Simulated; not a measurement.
Working through vertical energies of changing the electron count of CH4F2GeS, SMILES C[S][GeH]([F])[F]

With the program's Python interface.

Interactive session:
```pycon
>>> import dft as az
>>> from ase import Atoms
>>> def single_point(molecule, charge=0, unpaired=0):
...     calc = molecule.calculation().basis(gaussian='cc-pVDZ').functional('r2scan')
...     if charge:
...         calc = calc.charge(charge)
...     if unpaired:
...         calc = calc.spin('collinear', total=unpaired)
...     report = calc.run(threads=1, backend='cpu').report
...     if report['published_state_doubts']:
...         print('  doubts:', report['published_state_doubts'])
...     return report['free_energy_ev']
...
>>> atoms = Atoms(['C', 'S', 'Ge', 'F', 'F', 'H', 'H', 'H', 'H'], positions=[
...     [-1.3931, -0.3982, -0.3676],
...     [0.0851, -1.3044, -0.6351],
...     [1.3388, 0.2311, 0.3338],
...     [1.3769, 1.7389, -0.5689],
...     [3.0317, -0.3528, 0.3837],
...     [-1.6153, -0.1768, 0.7038],
...     [-2.2682, -0.9229, -0.7938],
...     [-1.3375, 0.6419, -0.9067],
...     [0.8701, 0.4969, 1.8337],
... ])
>>> system = az.Crystal.molecule_from_ase(atoms)
>>> # delta-SCF style differences, no relaxation
>>> parent = single_point(system, 0, 0)
>>> cation = single_point(system, 1, 1)
>>> print(f'E(N)   = {parent:.5f} eV')
E(N)   = -73887.35202 eV
>>> print(f'E(N-1) = {cation:.5f} eV  (1 unpaired)')
E(N-1) = -73877.62116 eV  (1 unpaired)
>>> print(f'vertical ionisation energy {cation - parent:.3f} eV')
vertical ionisation energy 9.731 eV
```

At this unrelaxed geometry removing an electron costs 9.73 eV.

Notes:
- Total energies depend on the basis set; only differences at equal settings carry meaning.
- The geometry is a force-field or estimated start, not a minimum of this method, and the basis set is short of its limit. All parts are taken at fixed geometry, without zero-point energy. At an unrelaxed start these energies can be a whole eV from those at the minimum, and a small affinity can change sign.
- Timing: 27 s on 1 thread of Arm Neoverse V2, on a shared host, peak memory 0.33 GiB.
